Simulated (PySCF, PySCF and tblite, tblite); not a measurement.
# C7H6S: a path driven as rotation about a bond, and NMR exchange

Aim: the barrier and rate of rotation about a bond in C7H6S (`S=Cc1ccccc1`), and what it does to NMR lines.

Computed with tblite 0.8.0 (tight binding) and PySCF 2.14.0 (DFT, with response routines of our own); each step states its level. Atoms count from 0 throughout.

## 1. The starting structure

14 atoms, charge 0, multiplicity 1; geometry from: force field or distance geometry start.

Bonds of the start (Å): C1–C2 1.48, C1–H8 1.12, C2–C3 1.42, C2–C7 1.40, C3–C4 1.40, C3–H9 1.07, C4–C5 1.39, C4–H10 1.09, C5–C6 1.39, C5–H11 1.09, C6–C7 1.40, C6–H12 1.10, C7–H13 1.09, S0–C1 1.67.

## 2. GFN2-xTB relaxation, start minimum

What the job is given:

```
{"job": {"xc": "GFN2-xTB", "basis": "xTB", "kind": "relax"}, "charge": 0, "multiplicity": 1}
S      2.836800     1.221100    -1.902400
C      2.175600     0.085600    -0.869600
C      0.802300     0.050400    -0.328000
C     -0.173700     1.022700    -0.661100
C     -1.460500     0.920800    -0.107500
C     -1.791500    -0.127100     0.740300
C     -0.828600    -1.083200     1.062700
C      0.464100    -0.993400     0.535900
H      2.827700    -0.750900    -0.511800
H      0.047100     1.843500    -1.313800
H     -2.209500     1.669600    -0.368800
H     -2.792400    -0.198200     1.160900
H     -1.091100    -1.902600     1.745800
H      1.193000    -1.758700     0.795000
```

Run with:

```bash
$ OMP_NUM_THREADS=1 python ens_run.py task.json out
```

This one command runs the whole study; its stages follow in the order run.

The log of the run:

```text
step      E/eV     max force
  0    -578.05807    1.821
  1    -578.13729    0.734
  2    -578.16812    0.562
  3    -578.18620    0.318
  4    -578.19207    0.212
  5    -578.19560    0.199
  6    -578.19834    0.187
  7    -578.20207    0.164
  8    -578.20495    0.139
  9    -578.20644    0.077
 10    -578.20694    0.072
 11    -578.20727    0.074
 12    -578.20785    0.074
 13    -578.20876    0.098
 14    -578.20976    0.089
 15    -578.21039    0.059
 16    -578.21066    0.033
 17    -578.21081    0.032
 18    -578.21093    0.032
 19    -578.21100    0.025
 20    -578.21103    0.015
 21    -578.21104    0.012
 22    -578.21106    0.011
 23    -578.21107    0.007
 24    -578.21107    0.003
 25    -578.21107    0.004
 26    -578.21107    0.002
```

Gain 0.153 eV; displacement 0.05 Å root mean square.

## 3. Relaxed scan, rotation

What the job is given:

```
{"job": {"xc": "GFN2-xTB", "basis": "xTB", "coordinate": [["t", [3, 2, 1, 0], 0.25], ["t", [3, 2, 1, 8], 0.25], ["t", [7, 2, 1, 0], 0.25], ["t", [7, 2, 1, 8], 0.25]], "kind": "drive"}, "charge": 0, "multiplicity": 1}
S      2.702884     1.235500    -1.864995
C      2.136475     0.093451    -0.852713
C      0.803480     0.032810    -0.319480
C     -0.157848     0.997335    -0.645901
C     -1.430920     0.918238    -0.122861
C     -1.769149    -0.120585     0.732998
C     -0.826908    -1.083041     1.065387
C      0.449230    -1.010554     0.545847
H      2.813127    -0.699706    -0.543731
H      0.119310     1.799939    -1.313005
H     -2.166321     1.665914    -0.379804
H     -2.766932    -0.180532     1.141395
H     -1.092414    -1.890426     1.731647
H      1.185307    -1.758816     0.803051
```

The log of the run:

```text
point  coordinate     E/eV
  0    -75.300     -578.19427
  1    -60.500     -578.14685
  2    -45.700     -578.07270
  3    -30.600     -577.98848
  4    -15.400     -577.92103
  5      0.000     -577.89516
  6     15.500     -577.92141
  7     30.700     -577.98923
  8     45.800     -578.07383
  9     60.600     -578.14724
 10     75.300     -578.19441
 11     90.000     -578.20998
```

The highest point is number 5, 6.9 kcal/mol above the first.

## 4. Nudged elastic band, leg 1

The job, as its differences from that of step 3:

```diff
@@ -1,2 +1,2 @@
-{"job": {"xc": "GFN2-xTB", "basis": "xTB", "coordinate": [["t", [3, 2, 1, 0], 0.25], ["t", [3, 2, 1, 8], 0.25], ["t", [7, 2, 1, 0], 0.25], ["t", [7, 2, 1, 8], 0.25]], "kind": "drive"}, "charge": 0, "multiplicity": 1}
+{"job": {"xc": "GFN2-xTB", "basis": "xTB", "kind": "neb"}, "charge": 0, "multiplicity": 1}
 S      2.702884     1.235500    -1.864995
```

The log of the run:

```text
image   E - E0 / eV
  0       0.0000
  1       0.0649
  2       0.2277
  3       0.3156
  4       0.2049
  5       0.0486
  6       0.0000
```

The highest point is number 3, 7.3 kcal/mol above the first.

## 5. Saddle search, leg 1

What the job is given:

```
{"job": {"xc": "GFN2-xTB", "basis": "xTB", "kind": "saddle"}, "charge": 0, "multiplicity": 1}
S      3.310797     1.011145    -0.409244
C      2.105567     0.094472    -0.973661
C      0.771311     0.019161    -0.369124
C     -0.239675     0.870353    -0.804676
C     -1.497552     0.805739    -0.232722
C     -1.758451    -0.108324     0.773462
C     -0.756367    -0.957856     1.209470
C      0.504874    -0.896399     0.643805
H      2.272200    -0.508395    -1.865052
H     -0.030054     1.584797    -1.586591
H     -2.272548     1.476610    -0.573190
H     -2.741655    -0.157302     1.217470
H     -0.958310    -1.676399     1.990181
H      1.289863    -1.557601     0.979872
```

The log of the run:

```text
step      E/eV     max force
  0    -577.89552   0.0417
  1    -577.89546   0.0201
  2    -577.89547   0.0010
lowest wavenumbers (cm-1): -126.8 107.7 225.3 271.2 360.1 448.5
```

Point group Cs; 1 imaginary mode, 127i cm⁻¹, carried by S0, H8, C1. Steps downhill from it reached both ends.

## 6. Shieldings, start: PBE0/pcSseg-1

What the job is given:

```
{"job": {"kind": "nmr", "xc": "PBE0", "basis": "pcSseg-1", "pop": false}, "charge": 0, "multiplicity": 1}
S      2.702884     1.235500    -1.864995
C      2.136475     0.093451    -0.852713
C      0.803480     0.032810    -0.319480
C     -0.157848     0.997335    -0.645901
C     -1.430920     0.918238    -0.122861
C     -1.769149    -0.120585     0.732998
C     -0.826908    -1.083041     1.065387
C      0.449230    -1.010554     0.545847
H      2.813127    -0.699706    -0.543731
H      0.119310     1.799939    -1.313005
H     -2.166321     1.665914    -0.379804
H     -2.766932    -0.180532     1.141395
H     -1.092414    -1.890426     1.731647
H      1.185307    -1.758816     0.803051
```

The log of the run:

```text
coarse grid: 12952 points
cycle   1  E = -667.9294187484  dE =  1.400e+00  |g| = 3.285e-01  |ddm| = 3.913e+00
cycle   2  E = -667.9046289411  dE =  2.479e-02  |g| = 4.683e-01  |ddm| = 1.170e+00
cycle   3  E = -667.9602889628  dE = -5.566e-02  |g| = 1.271e-01  |ddm| = 7.437e-01
cycle   4  E = -667.9644746619  dE = -4.186e-03  |g| = 3.870e-02  |ddm| = 2.043e-01
cycle   5  E = -667.9648662587  dE = -3.916e-04  |g| = 1.229e-02  |ddm| = 7.453e-02
cycle   6  E = -667.9649044163  dE = -3.816e-05  |g| = 3.299e-03  |ddm| = 1.464e-02
cycle   7  E = -667.9649068256  dE = -2.409e-06  |g| = 1.427e-03  |ddm| = 4.549e-03
final grid: 122440 points
cycle   8  E = -668.0137043406  dE = -1.593e-05  |g| = 1.052e-02  |ddm| = 5.073e-02
cycle   9  E = -668.0136320773  dE =  7.226e-05  |g| = 1.856e-02  |ddm| = 3.782e-02
cycle  10  E = -668.0137346176  dE = -1.025e-04  |g| = 2.530e-03  |ddm| = 2.825e-02
cycle  11  E = -668.0137363588  dE = -1.741e-06  |g| = 4.546e-04  |ddm| = 3.412e-03
cycle  12  E = -668.0137364155  dE = -5.672e-08  |g| = 1.869e-04  |ddm| = 7.239e-04
cycle  13  E = -668.0137364245  dE = -8.972e-09  |g| = 4.766e-05  |ddm| = 2.312e-04
cycle  14  E = -668.0137364250  dE = -5.873e-10  |g| = 1.611e-05  |ddm| = 8.051e-05
converged SCF energy = -668.0137364250

GIAO shielding tensors (ppm)
atom      isotropic    diamagn.    paramagn.     s11        s22        s33       span
  0 S     -526.509    1055.381   -1581.890  -2053.451   -336.111    810.035   2863.486
  1 C      -60.468     249.314    -309.782   -217.563    -92.676    128.834    346.397
  2 C       42.519     258.822    -216.303    -44.765     -0.942    173.265    218.030
  3 C       53.040     250.217    -197.177    -61.690     36.376    184.434    246.124
  4 C       52.266     253.408    -201.141    -58.284     37.209    177.874    236.158
  5 C       46.069     253.670    -207.601    -70.121     32.562    175.768    245.888
  6 C       52.853     253.381    -200.528    -57.525     38.885    177.199    234.724
  7 C       45.838     251.875    -206.037    -40.462     14.467    163.508    203.970
  8 H       20.132      28.908      -8.776     15.544     18.467     26.385     10.841
  9 H       22.763      31.260      -8.497     17.167     23.856     27.266     10.099
 10 H       23.934      30.204      -6.269     20.451     24.096     27.256      6.804
 11 H       23.862      30.031      -6.169     20.899     23.519     27.170      6.271
 12 H       23.920      30.247      -6.327     20.791     24.101     26.869      6.078
 13 H       23.995      32.322      -8.327     20.968     23.954     27.063      6.095
```

Run time: 35 s. Hardware: 1 thread of Intel Xeon Platinum 8259CL at 2.50GHz, shared host; peak memory 0.87 GiB.

This run: HOMO -6.46 eV, LUMO -2.74 eV; dipole 3.35 D.

## 7. Shieldings, saddle of leg 1: PBE0/pcSseg-1

What the job is given:

```
{"job": {"kind": "nmr", "xc": "PBE0", "basis": "pcSseg-1", "pop": false}, "charge": 0, "multiplicity": 1}
S      3.292954     1.035438    -0.420199
C      2.105306     0.089858    -0.973995
C      0.769078     0.017289    -0.374973
C     -0.238971     0.875471    -0.803008
C     -1.495974     0.809568    -0.230097
C     -1.758524    -0.108327     0.772558
C     -0.756874    -0.961146     1.204044
C      0.502485    -0.901052     0.635686
H      2.288137    -0.539203    -1.843813
H     -0.029750     1.594968    -1.580916
H     -2.271371     1.480821    -0.568061
H     -2.740331    -0.156611     1.218930
H     -0.953585    -1.676169     1.988956
H      1.287420    -1.560905     0.974889
```

The log of the run:

```text
coarse grid: 12952 points
cycle   1  E = -667.9096405802  dE =  1.410e+00  |g| = 3.649e-01  |ddm| = 3.852e+00
cycle   2  E = -667.8653948886  dE =  4.425e-02  |g| = 5.665e-01  |ddm| = 1.134e+00
cycle   3  E = -667.9442968391  dE = -7.890e-02  |g| = 1.422e-01  |ddm| = 6.775e-01
cycle   4  E = -667.9496110789  dE = -5.314e-03  |g| = 4.231e-02  |ddm| = 1.996e-01
cycle   5  E = -667.9500939816  dE = -4.829e-04  |g| = 1.010e-02  |ddm| = 6.377e-02
cycle   6  E = -667.9501171835  dE = -2.320e-05  |g| = 3.539e-03  |ddm| = 1.226e-02
cycle   7  E = -667.9501203293  dE = -3.146e-06  |g| = 1.221e-03  |ddm| = 4.552e-03
final grid: 122440 points
cycle   8  E = -667.9992339004  dE = -1.513e-05  |g| = 1.046e-02  |ddm| = 4.191e-02
cycle   9  E = -667.9991682448  dE =  6.566e-05  |g| = 1.840e-02  |ddm| = 3.147e-02
cycle  10  E = -667.9992612310  dE = -9.299e-05  |g| = 3.378e-03  |ddm| = 2.227e-02
cycle  11  E = -667.9992643380  dE = -3.107e-06  |g| = 4.234e-04  |ddm| = 3.661e-03
cycle  12  E = -667.9992643789  dE = -4.096e-08  |g| = 1.877e-04  |ddm| = 6.003e-04
cycle  13  E = -667.9992643881  dE = -9.159e-09  |g| = 2.796e-05  |ddm| = 2.112e-04
cycle  14  E = -667.9992643883  dE = -1.933e-10  |g| = 9.699e-06  |ddm| = 4.791e-05
converged SCF energy = -667.9992643883

GIAO shielding tensors (ppm)
atom      isotropic    diamagn.    paramagn.     s11        s22        s33       span
  0 S     -759.276    1055.014   -1814.290  -2494.336   -497.010    713.517   3207.853
  1 C      -90.776     253.090    -343.866   -255.699   -160.717    144.087    399.786
  2 C       29.080     262.602    -233.522    -58.847     11.730    134.358    193.205
  3 C       58.339     249.899    -191.560    -44.215     41.761    177.473    221.687
  4 C       53.436     253.659    -200.223    -57.409     37.157    180.559    237.968
  5 C       53.963     253.462    -199.499    -57.281     38.221    180.949    238.230
  6 C       53.440     253.659    -200.219    -57.399     37.156    180.563    237.961
  7 C       58.348     249.900    -191.552    -44.198     41.749    177.493    221.691
  8 H       18.588      27.399      -8.811     13.867     20.195     21.701      7.834
  9 H       24.441      31.761      -7.320     21.477     23.917     27.928      6.451
 10 H       24.016      30.294      -6.278     20.933     24.398     26.718      5.785
 11 H       24.085      30.156      -6.071     21.052     24.479     26.725      5.673
 12 H       24.016      30.294      -6.278     20.933     24.398     26.718      5.785
 13 H       24.441      31.761      -7.320     21.476     23.918     27.927      6.451
```

Run time: 34 s. Hardware: 1 thread of Intel Xeon Platinum 8259CL at 2.50GHz, shared host; peak memory 0.85 GiB.

This run: HOMO -6.60 eV, LUMO -2.45 eV; dipole 2.21 D.

## 8. Barriers, rates and exchange

What the job is given:

```
{"job": {"smiles": "S=Cc1ccccc1", "charge": 0, "mult": 1, "motion": "rotation", "what": "aryl carbonyl or vinyl", "atoms": [2, 1], "drives": [{"terms": [["t", [3, 2, 1, 0], 0.25], ["t", [3, 2, 1, 8], 0.25], ["t", [7, 2, 1, 0], 0.25], ["t", [7, 2, 1, 8], 0.25]], "by": 180, "n": 12}], "study": "path", "level": {"kind": "nmr", "xc": "PBE0", "basis": "pcSseg-1"}, "fields": [60, 80, 90], "first": 3, "seed": 112, "kind": "path"}, "charge": 0, "multiplicity": 1}
S      2.702884     1.235500    -1.864995
C      2.136475     0.093451    -0.852713
C      0.803480     0.032810    -0.319480
C     -0.157848     0.997335    -0.645901
C     -1.430920     0.918238    -0.122861
C     -1.769149    -0.120585     0.732998
C     -0.826908    -1.083041     1.065387
C      0.449230    -1.010554     0.545847
H      2.813127    -0.699706    -0.543731
H      0.119310     1.799939    -1.313005
H     -2.166321     1.665914    -0.379804
H     -2.766932    -0.180532     1.141395
H     -1.092414    -1.890426     1.731647
H      1.185307    -1.758816     0.803051
```

The log of the run:

```text
stationary points (kcal/mol above the start)
  n  kind          group   xTB      DFT    lowest mode
  0  minimum      Cs       0.00     0.00      75.6
  1  saddle       Cs       7.28     9.10    -126.8
  2  minimum      Cs       0.00     0.00      75.6

GFN2-xTB energies: T/K, barrier G, reaction G (kcal/mol), k forward, k back (1/s)
 150.00     6.90     0.00        551        554
 200.00     6.96     0.00   2.05e+05   2.06e+05
 250.00     7.04     0.00   7.33e+06   7.36e+06
 298.15     7.12     0.00   7.49e+07   7.51e+07
 350.00     7.22     0.00   4.51e+08   4.53e+08
 400.00     7.33     0.00   1.65e+09   1.66e+09
 500.00     7.56     0.00   1.03e+10   1.03e+10

PBE0/pcSseg-1 + D3(BJ) energies: T/K, barrier G, reaction G (kcal/mol), k forward, k back (1/s)
 150.00     8.72     0.00       1.23       1.23
 200.00     8.78     0.00   2.11e+03   2.11e+03
 250.00     8.86     0.00   1.88e+05   1.88e+05
 298.15     8.94     0.00   3.47e+06   3.48e+06
 350.00     9.04     0.00    3.3e+07    3.3e+07
 400.00     9.15     0.00   1.67e+08   1.68e+08
 500.00     9.38     0.00   1.65e+09   1.65e+09
```

Barriers by level (kcal/mol; entropies in cal/(mol K)). Zero-point and thermal terms come from xTB in every row. ΔG‡ leaves symmetry out; the rate counts equivalent paths (a factor of 2); effective ΔG‡, where given, is the barrier that would give that rate by Eyring's equation alone:

| level | ΔE‡ | with zero-point | ΔH‡ | ΔS‡ | ΔG‡ (298 K) | ΔE of reaction | k at 298 K (1/s) | effective ΔG‡ |
| --- | --- | --- | --- | --- | --- | --- | --- | --- |
| GFN2-xTB | 7.28 | 6.81 | 6.45 | -2.3 | 7.12 | 0.00 | 7.5e+07 | 6.71 |
| PBE0/pcSseg-1 + D3(BJ) | 9.10 | 8.63 | 8.27 | -2.3 | 8.94 | 0.00 | 3.5e+06 | 8.53 |

Sites that the driver pairs across this motion, and where their lines would merge (no couplings; faster rotations or exchange between molecules can average them sooner):

| nucleus | sites: shielding (ppm) | proton frequency (MHz) | spread (Hz) | coalescence (K) | lines at 298 K |
| --- | --- | --- | --- | --- | --- |
| ¹³C | C3: 53.0; C7: 45.8 | 60 | 109 | 182 | 1 |
| ¹³C | C3: 53.0; C7: 45.8 | 80 | 145 | 184 | 1 |
| ¹³C | C3: 53.0; C7: 45.8 | 90 | 163 | 186 | 1 |
| ¹H | H9: 22.76; H13: 24.00 | 60 | 74 | 180 | 1 |
| ¹H | H9: 22.76; H13: 24.00 | 80 | 99 | 182 | 1 |
| ¹H | H9: 22.76; H13: 24.00 | 90 | 111 | 182 | 1 |
| ¹³C | C4: 52.3; C6: 52.9 | 60 | 9 | 165 | 1 |
| ¹³C | C4: 52.3; C6: 52.9 | 80 | 12 | 167 | 1 |
| ¹³C | C4: 52.3; C6: 52.9 | 90 | 13 | 168 | 1 |

## 9. What came out

| quantity | value |
| --- | --- |
| barrier (PBE0/pcSseg-1 + D3(BJ)) | ΔE‡ 9.1, ΔG‡(298 K) 8.9 kcal/mol |
| barrier (GFN2-xTB) | ΔE‡ 7.3 kcal/mol |
| rate at 298 K | 3.5e+06 s⁻¹ |
| end of the path | the start, renumbered or mirrored |
| coalescence of ¹³C C3 | 186 K at 90 MHz |

**Reading.** DFT puts the top 9.1 kcal/mol above the start (xTB: 7.3); the rate from the DFT barrier is 3.5e+06 s⁻¹ at 298 K. An error of 1.4 kcal/mol changes that rate tenfold. The ¹³C lines of C3 and its partners, 163 Hz apart at 90 MHz, merge at 186 K, so by this path alone the exchange at 298 K is fast for them; other paths were not followed.
